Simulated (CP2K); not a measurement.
**CH3Br (bromomethane): HF/STO-3G**

Aim: the vertical singlet–triplet gap of CH3Br (bromomethane) at HF/STO-3G, from 2 runs. 

Program for the calculation: CP2K 2026.2.

1 further run of the same task is left out (it didn't finish).

## 1. The structure to begin with

CH3Br has 5 atoms, charge 0, and is taken as a singlet. As SMILES, `CBr`. The shape is that of a PBE0-D4/def2-TZVP optimisation.

Bond lengths: C1–Br2 1.933 Å, C1–H3 1.086 Å, C1–H4 1.086 Å, C1–H5 1.086 Å. Angles: Br2–C1–H3 108.0°, Br2–C1–H4 108.0°, Br2–C1–H5 108.0°, H3–C1–H4 110.9°, H3–C1–H5 110.9°, H4–C1–H5 110.9°.

## 2. A single-point energy at HF/STO-3G

Input file gas.inp:

```
&GLOBAL
   PROJECT_NAME gas
   RUN_TYPE ENERGY
   PRINT_LEVEL MEDIUM
&END

&FORCE_EVAL
   METHOD QS
   &DFT
      BASIS_SET_FILE_NAME ./sto_3g.basis
      POTENTIAL_FILE_NAME POTENTIAL
      &QS
         METHOD GAPW
         EPS_DEFAULT 1.0E-10
      &END
      &MGRID
         CUTOFF 280
         REL_CUTOFF 50
         NGRIDS 4
      &END
      &POISSON
         PERIODIC NONE
         POISSON_SOLVER MULTIPOLE
      &END
      &SCF
         SCF_GUESS ATOMIC
         EPS_SCF 1.0E-07
         MAX_SCF 80
         ADDED_MOS 10
         &DIAGONALIZATION
            ALGORITHM STANDARD
         &END
         &MIXING
            METHOD DIRECT_P_MIXING
            ALPHA 0.4
         &END
      &END
      &XC
         &XC_FUNCTIONAL NONE
         &END
         &HF
            FRACTION 1
            &SCREENING
               EPS_SCHWARZ 1.0E-10
            &END
            &MEMORY
               MAX_MEMORY 1050
            &END
         &END
      &END
      &PRINT
         &MOMENTS
            PERIODIC F
            REFERENCE COM
            MAX_MOMENT 1
         &END
         &MO ON
            ENERGIES T
            OCCUPATION_NUMBERS T
            NDIGITS 6
            &EACH
               QS_SCF 0
            &END
            ADD_LAST NUMERIC
         &END
         &LOWDIN ON
         &END
         &HIRSHFELD OFF
         &END
         &MO_MOLDEN ON
            NDIGITS 8
         &END
      &END
   &END
   &SUBSYS
      &CELL
         ABC 8.9 9.1 8.8
         PERIODIC NONE
      &END
      &COORD
         C      4.295650     4.768950     4.416000
         Br     5.403050     3.480950     3.494400
         H      4.918450     5.619050     4.678900
         H      3.895650     4.291250     5.305600
         H      3.496950     5.066550     3.743100
      &END
      &KIND C
         BASIS_SET STO-3G
         POTENTIAL ALL
         LEBEDEV_GRID 194
         RADIAL_GRID 100
      &END
      &KIND Br
         BASIS_SET STO-3G
         POTENTIAL ALL
         LEBEDEV_GRID 194
         RADIAL_GRID 100
      &END
      &KIND H
         BASIS_SET STO-3G
         POTENTIAL ALL
         LEBEDEV_GRID 194
         RADIAL_GRID 100
      &END
   &END
&END
```

The run is started by

```bash
$ OMP_NUM_THREADS=1 cp2k.psmp -i gas.inp -o gas.out
```

Output:

```text
CP2K| version string:                                       CP2K version 2026.2
[...]
 GLOBAL| Method name                                                        CP2K
[...]
 GLOBAL| Run type                                                         ENERGY
[...]
 *** WARNING in qs_environment.F:2210 :: More added MOs requested than     ***
 *** available. The full set of unoccupied MOs will be used. Use           ***
 *** 'ADDED_MOS -1' to always use all available MOs and to get rid of this ***
[...]
 DFT| Spin restricted Kohn-Sham (RKS) calculation                            RKS
 DFT| Multiplicity                                                             1
[...]
 DFT| Charge                                                                   0
[...]
 QS| Method:                                                                GAPW
[...]
 QS| Density cutoff [a.u.]:                                                140.0
[...]
 QS| Relative density cutoff [a.u.]:                                        25.0
[...]
                             - Atoms:                                          5
[...]
                             - Spherical basis functions:                     26
[...]
 Number of electrons:                                                         44
[...]
     1 P_Mix/Diag. 0.40E+00    0.9     1.17390113     -2583.3495214865 -2.58E+03
[...]
    14 DIIS/Diag.  0.89E-08    0.2     0.00000001     -2583.8146187380 -1.82E-12
  *** SCF run converged in    14 steps ***
[...]
  Overlap energy of the core charge distribution:               0.00000303582328
  Self energy of the core charge distribution:               -724.47640834166100
  Core Hamiltonian energy:                                  -2048.59407864983177
  Hartree energy:                                              88.36906920791090
  Exchange-correlation energy:                                  0.00000000000000
  Hartree-Fock Exchange energy:                               -96.89414864946647
[...]
                     Mulliken Population Analysis
 #  Atom  Element  Kind  Atomic population                           Net charge
       1     C        1          6.217989                             -0.217989
       2     Br       2         35.047807                             -0.047807
       3     H        3          0.911411                              0.088589
       4     H        3          0.911355                              0.088645
       5     H        3          0.911438                              0.088562
 # Total charge                             44.000000                 -0.000000
[...]
  Dipole moment [Debye]
    X= -0.9667527E+00 Y=  0.1124171E+01 Z=  0.8049895E+00  Total=      1.6871216
 ENERGY| Total FORCE_EVAL ( QS ) energy [hartree]          -2583.814618737960245
[...]
```

Run time: 3.9 s. Hardware: 1 thread of Arm Neoverse V1, shared host; peak memory 0.41 GiB.

## 3. The triplet at the same level

Input file molecule.xyz:

```xyz
5

C     -0.106300     0.123600     0.088400
Br     1.001100    -1.164400    -0.833200
H      0.516500     0.973700     0.351300
H     -0.506300    -0.354100     0.978000
H     -0.905000     0.421200    -0.584500
```

Input file run.inp:

```
&GLOBAL
 PROJECT_NAME run
 RUN_TYPE ENERGY
 PRINT_LEVEL MEDIUM
&END GLOBAL
&FORCE_EVAL
 METHOD QUICKSTEP
 &DFT
  BASIS_SET_FILE_NAME ./sto_3g.basis
  POTENTIAL_FILE_NAME POTENTIAL
  MULTIPLICITY 3
  LSD T
  &QS
   METHOD GAPW
   EPS_DEFAULT 1.0E-10
  &END QS
  # real-space grids
  &MGRID
   CUTOFF 280
   REL_CUTOFF 50
   NGRIDS 4
  &END MGRID
  # no periodic images
  &POISSON
   PERIODIC NONE
   POISSON_SOLVER MULTIPOLE
  &END POISSON
  &SCF
   SCF_GUESS ATOMIC
   EPS_SCF 1.0E-06
   MAX_SCF 50
   &OT
    MINIMIZER DIIS
    PRECONDITIONER FULL_ALL
   &END OT
   &OUTER_SCF
    EPS_SCF 1.0E-06
    MAX_SCF 8
   &END OUTER_SCF
  &END SCF
  &XC
   &XC_FUNCTIONAL NONE
   &END XC_FUNCTIONAL
   # exact exchange
   &HF
    FRACTION 1
    &SCREENING
     EPS_SCHWARZ 1.0E-10
    &END SCREENING
    &MEMORY
     MAX_MEMORY 1050
    &END MEMORY
   &END HF
  &END XC
  &PRINT
   &MOMENTS
    PERIODIC F
    REFERENCE COM
    MAX_MOMENT 1
   &END MOMENTS
   &MO_CUBES
    NLUMO 3
    NHOMO -1
    WRITE_CUBE F
   &END MO_CUBES
   &LOWDIN ON
   &END LOWDIN
   &HIRSHFELD OFF
   &END HIRSHFELD
  &END PRINT
 &END DFT
 # structure
 &SUBSYS
  &CELL
   ABC 8.9 9.1 8.8
   PERIODIC NONE
  &END CELL
  &TOPOLOGY
   COORD_FILE_NAME molecule.xyz
   COORD_FILE_FORMAT XYZ
   &CENTER_COORDINATES
   &END CENTER_COORDINATES
  &END TOPOLOGY
  &KIND C
   BASIS_SET STO-3G
   POTENTIAL ALL
   LEBEDEV_GRID 194
   RADIAL_GRID 100
  &END KIND
  &KIND Br
   BASIS_SET STO-3G
   POTENTIAL ALL
   LEBEDEV_GRID 194
   RADIAL_GRID 100
  &END KIND
  &KIND H
   BASIS_SET STO-3G
   POTENTIAL ALL
   LEBEDEV_GRID 194
   RADIAL_GRID 100
  &END KIND
 &END SUBSYS
&END FORCE_EVAL
```

The run is started by

```bash
$ OMP_NUM_THREADS=1 cp2k.psmp -i run.inp > run.out 2>&1
```

Output:

```text
CP2K| version string:                                       CP2K version 2026.2
[...]
 GLOBAL| Method name                                                        CP2K
[...]
 GLOBAL| Run type                                                         ENERGY
[...]
 DFT| Spin unrestricted (spin-polarized) Kohn-Sham calculation               UKS
 DFT| Multiplicity                                                             3
[...]
 DFT| Charge                                                                   0
[...]
 QS| Method:                                                                GAPW
[...]
 QS| Density cutoff [a.u.]:                                                140.0
[...]
 QS| Relative density cutoff [a.u.]:                                        25.0
[...]
                             - Atoms:                                          5
[...]
                             - Spherical basis functions:                     26
[...]
 Number of electrons:                                                         23
[...]
     1 OT DIIS     0.15E+00    0.9     0.60478259     -2489.0483241386 -2.49E+03
[...]
    22 OT DIIS     0.15E+00    0.4     0.00000095     -2583.5542633441 -4.30E-09
  *** SCF run converged in    22 steps ***
[...]
  Overlap energy of the core charge distribution:               0.00000303582328
  Self energy of the core charge distribution:               -724.47640834166100
  Core Hamiltonian energy:                                  -2047.97385000233658
  Hartree energy:                                              88.15014382018052
  Exchange-correlation energy:                                  0.00000000000000
  Hartree-Fock Exchange energy:                               -97.00553805572285
[...]
                     Mulliken Population Analysis
 #  Atom  Element  Kind  Atomic population (alpha,beta) Net charge  Spin moment
       1     C        1         3.608866     2.676033    -0.284899     0.932833
       2     Br       2        17.996867    16.764926     0.238208     1.231941
       3     H        3         0.467665     0.514253     0.018082    -0.046587
       4     H        3         0.460349     0.527471     0.012180    -0.067121
       5     H        3         0.466253     0.517318     0.016429    -0.051065
 # Total charge and spin       23.000000    21.000000    -0.000000     2.000000
[...]
  Dipole moment [Debye]
    X=  0.8003306E+00 Y= -0.8886915E+00 Z= -0.6738790E+00  Total=      1.3727398
[...]
 HOMO - LUMO gap [eV] :   10.929133
 ENERGY| Total FORCE_EVAL ( QS ) energy [hartree]          -2583.554263344060473
[...]
```

It took 25 s on 1 thread of Arm Neoverse V1, shared host; peak memory 0.42 GiB.

## 4. What came out

At HF/STO-3G:

| quantity | value |
| --- | --- |
| singlet: total energy | -2583.81462 Eh |
| singlet: dipole moment | 1.69 D |
| singlet: HOMO energy | -8.35 eV |
| singlet: LUMO energy | 9.86 eV |
| singlet: HOMO–LUMO gap | 18.21 eV |
| triplet: total energy | -2583.55426 Eh |
| triplet: dipole moment | 1.37 D |
| triplet: HOMO energy (highest over α and β) | -1.77 eV |
| triplet: LUMO energy (lowest over α and β) | 2.12 eV |
| triplet: ⟨S²⟩ | 2.007 |
| vertical energy of the triplet above the singlet | 7.085 eV |

**Reading.** At this shape the triplet lies 7.08 eV (684 kJ/mol) above the singlet. In a minimal basis such a difference can be off by several eV, whatever the method.
